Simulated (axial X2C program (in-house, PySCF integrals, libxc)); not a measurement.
# All-electron X2C curves of TcP

Aim: find the lowest determinant of TcP, scan the bond at several levels and fit the constants, once spin-free and once with spin–orbit coupling.

Computed with an in-house X2C program for linear molecules on PySCF integrals. Level: all-electron X2C, Tc dyall-v3z, P dyall-v3z.

All values are calculated.

### Step 1. Input

Input file task.json:

```json
{"zs": [43, 15], "q": 0, "bas": ["dyall-v3z", "dyall-v3z"], "levels": ["PBE0", "HF", "M06", "BP86"], "cc": false, "r0": 2.22, "npts": 10, "nst": 2, "ntry": 6}
```

Keys: zs atomic numbers; q charge; bas basis sets; levels methods (HF also brings MP2); cc coupled cluster on or off; r0 starting distance in Å; npts points asked for on the curve; nst determinants followed; ntry starts of the search.

Run with:

```
$ python so2c.py task.json out
```

Spin-free means the one-electron spin-free X2C Hamiltonian; two-component (2c) means X2C with spin–orbit coupling and atomic mean-field two-electron Coulomb and Gaunt terms. Basis: Tc dyall-v3z contracted to [12s12p8d3f2g], P dyall-v3z contracted to [8s7p2d1f]; Gaussian nuclei, density fitting. Masses: Tc 98.907 u, P 30.974 u.

Notation: σ, π±, δ± give the projection m of an orbital's angular momentum (0, ±1, ±2), α and β its spin, Λ and M_S the sums; ω is the projection of a spinor's total angular momentum and Ω the sum. Logs are in hartree.

The results follow Hamiltonian by Hamiltonian and level by level.

### Step 2. State search with PBE0

PBE0 moves the distance from 2.220 Å to 2.108 Å and compares determinants there.

Spin-free determinants:

```
ΔE (eV)           state                                                open shells
   0.00  M_S = 2, Λ = 1                    beyond closed shells: σα, π+α, δ+α, δ-α
   0.21  M_S = 1, Λ = 0                             beyond closed shells: δ+α, δ-α
   0.42  M_S = 1, Λ = 2                    beyond closed shells: σα, δ+α, δ+β, δ-α
   0.53  M_S = 1, Λ = 1                    beyond closed shells: σα, π+β, δ+α, δ-α
   1.23  M_S = 2, Λ = 0                     beyond closed shells: 2 × σα, δ+α, δ-α
   1.27  M_S = 1, Λ = 1                    beyond closed shells: σβ, π+α, δ+α, δ-α
   1.27  M_S = 3, Λ = 1  beyond closed shells: σα, 2 × π+α, π+β, 2 × π-α, δ+α, δ-α
```

Two-component determinants:

| ΔE (eV) | state | open shells |
| --- | --- | --- |
| 0.00 | Ω = 1 | excess of +ω over −ω: ω = -3/2, ω = 5/2 |
| 0.07 | Ω = 3 | excess of +ω over −ω: ω = 1/2, ω = 5/2 |
| 0.52 | Ω = 2 | excess of +ω over −ω: 2 × ω = 1/2, ω = -3/2, ω = 5/2 |
| 0.55 | Ω = 1 | excess of +ω over −ω: ω = -1/2, ω = 3/2 |
| 0.61 | Ω = 0 | excess of +ω over −ω: ω = -1/2, 2 × ω = 3/2, ω = -5/2 |
| 0.99 | Ω = 2 | excess of +ω over −ω: ω = -1/2, ω = 5/2 |
| 1.16 | Ω = 2 | excess of +ω over −ω: ω = 1/2, ω = 3/2 |

### Step 3. PBE0, spin-free

State followed: M_S = 2, Λ = 1 (beyond closed shells: σα, π+α, δ+α, δ-α). The scan is laid around 2.108 Å, a first estimate of the minimum, and this SCF restarts from the orbitals of the search.

The SCF at the reference distance of 2.108 Å:

```text
spin-free X2C-1e  PBE0
basis functions 173  fitting functions 963  grid points 5080
iter        total energy     max residual
   1      -4627.094878543     1.81e-05
   2      -4627.094878550     2.10e-05
   3      -4627.094878557     1.54e-05
   4      -4627.094878562     6.10e-06
   5      -4627.094878565     2.54e-06
   6      -4627.094878565     1.10e-06
converged
one-electron -6704.76233137  Coulomb 2068.37811040  exact exchange -37.52480145  xc functional -115.10203311  nuclear repulsion 161.91617697
```

Along the bond, energies from the lowest point:

```
R (Å)  E (eV)  μ (D)  HOMO (eV)  LUMO (eV)  iterations
1.834  1.1748  -2.35      -4.59      -2.82          15
1.918  0.4753  -2.69      -4.71      -2.93          15
1.982  0.1830  -2.94      -4.78      -3.00          15
2.045  0.0369  -3.17      -4.85      -3.05          15
2.108  0.0000  -3.39      -4.90      -3.09           6
2.182  0.0557  -3.63      -4.94      -3.10          15
2.256  0.1857  -3.85      -4.96      -3.10          14
2.350  0.4228  -4.10      -4.96      -3.06          14
2.466  0.7737  -4.35      -4.94      -3.00          15
2.635  1.3235  -4.60      -4.88      -2.90          15
```

Dipoles are positive if P is the positive end.

Outer orbitals at the reference distance:

```tsv
symmetry	occupied	ε (eV)	atomic character
σβ	yes	-15.13	63% P s, 14% Tc d, 12% Tc p
σα	yes	-14.93	62% P s, 16% Tc d, 11% Tc p
π+α	yes	-8.71	81% Tc d, 16% P p
σα	yes	-8.44	65% Tc d, 22% P p, 7% P s
π-α	yes	-8.35	82% Tc d, 14% P p, 2% P d
δ+α	yes	-8.33	100% Tc d
δ-α	yes	-8.29	100% Tc d
σβ	yes	-7.28	58% P p, 29% Tc d, 6% P s
π+β	yes	-6.85	46% P p, 45% Tc d, 4% Tc p
π-β	yes	-6.85	46% P p, 45% Tc d, 4% Tc p
σα	yes	-6.28	52% Tc s, 35% P p, 9% Tc d
π+α	yes	-4.90	56% P p, 21% Tc p, 16% Tc d
π-α	no	-3.09	53% P p, 28% Tc p, 14% Tc d
σβ	no	-2.48	51% Tc s, 34% Tc d, 11% P p
σα	no	-2.01	45% Tc p, 25% P p, 20% Tc s
δ-β	no	-2.00	99% Tc d
```

PBE0 fields in the half plane through the axis: z from -2.4 to 4.5 Å across, distance from the axis 0.15 to 2.25 Å upwards; Tc lies at z = 0 and P at z = 2.108 Å; the ELF is damped to zero where the density is low.

log10 density (e/bohr³). Ten even steps from '0' (-4.42 ) to '9' (1.69 ):
```
001112222222222222111000
011222233333333332221100
112223333333333333322110
112233444444444444332211
122334455544445544433221
122344566655555555443321
123345677765556665544321
123345689866557975544321
```

ELF. Ten even steps from ' ' (0.00 ) to '@' (0.92 ):
```
      ..::--------::::................          
    ..::--====----------------------::..        
    ..::--====----------==++++******++==::..    
    ..::----==----::--==**######%%%%##**==::    
    ..::::----====--::==**%%%%%%@@@@@@%%**==..  
      ..::--++**##**====##%%**++##@@@@@@%%++::  
      ....==####==##**==##++  ::  **@@@@%%##--..
        ..++%%::**::##==##..%%**%%..@@@@@@##==..
```

Re = 2.102 Å, ωe = 484 cm⁻¹, ωexe = 1.81 cm⁻¹, Be = 0.1617 cm⁻¹, De = 3.14 eV, μ = -3.37 D.

### Step 4. HF, spin-free

The SCF at the reference distance of 2.108 Å:

```text
spin-free X2C-1e  HF
basis functions 173  fitting functions 963  grid points 5080
iter        total energy     max residual
   1      -4624.567249820     3.05e-01
   2      -4624.601476758     2.06e-02
   3      -4624.609593182     1.70e-02
   4      -4624.615005998     1.23e-02
   5      -4624.622002058     6.94e-03
   6      -4624.627114605     3.10e-03
   7      -4624.628442211     2.37e-03
   8      -4624.629269112     1.81e-03
   9      -4624.629924233     8.75e-04
  10      -4624.630006474     4.36e-04
  11      -4624.630031843     2.61e-04
  12      -4624.630041165     1.79e-04
  13      -4624.630047312     9.47e-05
  14      -4624.630049574     4.45e-05
  15      -4624.630049882     1.61e-05
  16      -4624.630049926     3.82e-06
  17      -4624.630049927     1.70e-06
converged
one-electron -6701.80635898  Coulomb 2065.55318829  exact exchange -150.29305620  xc functional 0.00000000  nuclear repulsion 161.91617697
```

No constants are quoted: too few points lie around the minimum for a second fit to confirm the first.

### Step 5. M06, spin-free

Output at 2.108 Å:

```text
spin-free X2C-1e  M06
basis functions 173  fitting functions 963  grid points 5080
iter        total energy     max residual
   1      -4627.534455284     1.94e-01
   2      -4627.540917441     3.01e-03
   3      -4627.540746961     5.51e-03
   4      -4627.540998563     4.53e-03
   5      -4627.541356222     1.25e-03
   6      -4627.541412690     1.10e-03
   7      -4627.541454016     4.65e-04
   8      -4627.541470713     1.78e-04
   9      -4627.541474257     1.06e-04
  10      -4627.541475063     3.25e-05
  11      -4627.541475208     1.34e-05
  12      -4627.541475219     2.28e-06
  13      -4627.541475220     1.36e-06
converged
one-electron -6705.14838621  Coulomb 2068.78427123  exact exchange -40.52926016  xc functional -112.56427706  nuclear repulsion 161.91617697
```

No constants are quoted: the solution changes its character somewhere along the scan, so the fit is set aside.

### Step 6. BP86, spin-free

Output at 2.108 Å:

```text
spin-free X2C-1e  BP86
basis functions 173  fitting functions 963  grid points 5080
iter        total energy     max residual
   1      -4628.132635604     1.40e-01
   2      -4628.137084116     1.21e-02
   3      -4628.033394516     7.69e-02
   4      -4628.139520606     4.42e-03
   5      -4628.139947718     3.22e-03
   6      -4628.140124458     9.00e-04
   7      -4628.140142903     3.91e-04
   8      -4628.140146134     7.73e-05
   9      -4628.140146331     2.69e-05
  10      -4628.140146345     1.32e-05
  11      -4628.140146349     8.45e-07
  12      -4628.140146349     2.98e-07
converged
one-electron -6704.90493890  Coulomb 2068.49513056  exact exchange 0.00000000  xc functional -153.64651497  nuclear repulsion 161.91617697
```

Re = 2.106 Å, ωe = 509 cm⁻¹, ωexe = 1.73 cm⁻¹, Be = 0.1611 cm⁻¹, De = 3.90 eV, μ = -2.72 D.

### Step 7. Correlated methods, spin-free

Correlated methods: 12 electrons correlated (frozen shells, counted by type: Tc 4 s, 3 p, 1 d; P 2 s, 1 p), 238 virtual spinors in MP2.

MP2: No constants are quoted: the reference is strongly spin-contaminated.

### Step 8. A higher determinant, spin-free

State: M_S = 1, Λ = 0 (beyond closed shells: δ+α, δ-α).

Output at the reference distance:

```text
spin-free X2C-1e  PBE0
basis functions 173  fitting functions 963  grid points 5080
iter        total energy     max residual
   1      -4627.087306034     3.61e-06
   2      -4627.087306033     9.56e-06
converged
one-electron -6704.38992610  Coulomb 2067.96886396  exact exchange -37.51356596  xc functional -115.06885490  nuclear repulsion 161.91617697
```

| R (Å) | E above the lowest PBE0 point (eV) |
| --- | --- |
| 1.834 | 1.112 |
| 1.918 | 0.531 |
| 1.982 | 0.312 |
| 2.045 | 0.217 |
| 2.108 | 0.206 |
| 2.182 | 0.263 |
| 2.256 | 0.368 |
| 2.350 | 0.546 |
| 2.466 | 0.799 |

Re = 2.086 Å, ωe = 429 cm⁻¹, ωexe = 2.39 cm⁻¹, Be = 0.1643 cm⁻¹, μ = -2.13 D. ⟨S²⟩ = 2.69 against 2.00 for a pure state, so this determinant mixes spins. Te = 0.20 eV.

### Step 9. The spin-free curves together

Energy (eV) of the followed determinant, spin-free, from each level's lowest point:

| R (Å) | PBE0 | HF | MP2 (spin-contaminated) | M06 (jumps) | BP86 |
| --- | --- | --- | --- | --- | --- |
| 1.834 | 1.175 | 2.649 | 0.638 | 1.173 | 1.278 |
| 1.918 | 0.475 | 1.687 | 0.211 | 0.480 | 0.531 |
| 1.982 | 0.183 | 1.165 | 0.055 | 0.188 | 0.211 |
| 2.045 | 0.037 | 0.776 | 0.000 | 0.040 | 0.046 |
| 2.108 | 0.000 | 0.492 | 0.020 | 0.000 | 0.000 |
| 2.182 | 0.056 | 0.262 | 0.107 | 0.051 | 0.057 |
| 2.256 | 0.186 | 0.114 | 0.232 | 0.174 | 0.200 |
| 2.350 | 0.423 | 0.017 | 0.421 | 0.400 | 0.465 |
| 2.466 | 0.774 | 0.000 | 0.673 | 0.681 | 0.856 |
| 2.635 | 1.323 | 0.109 | 1.058 | 1.209 | 1.462 |

(Part 1 of 2 ends here.)

Time and hardware: 13 timed runs behind this (inputs of 2 atoms) took 6.5 to 95 s of wall time each (median 12 s), on one thread of Arm Neoverse N1. The hosts were shared with other jobs, which can slow a run.
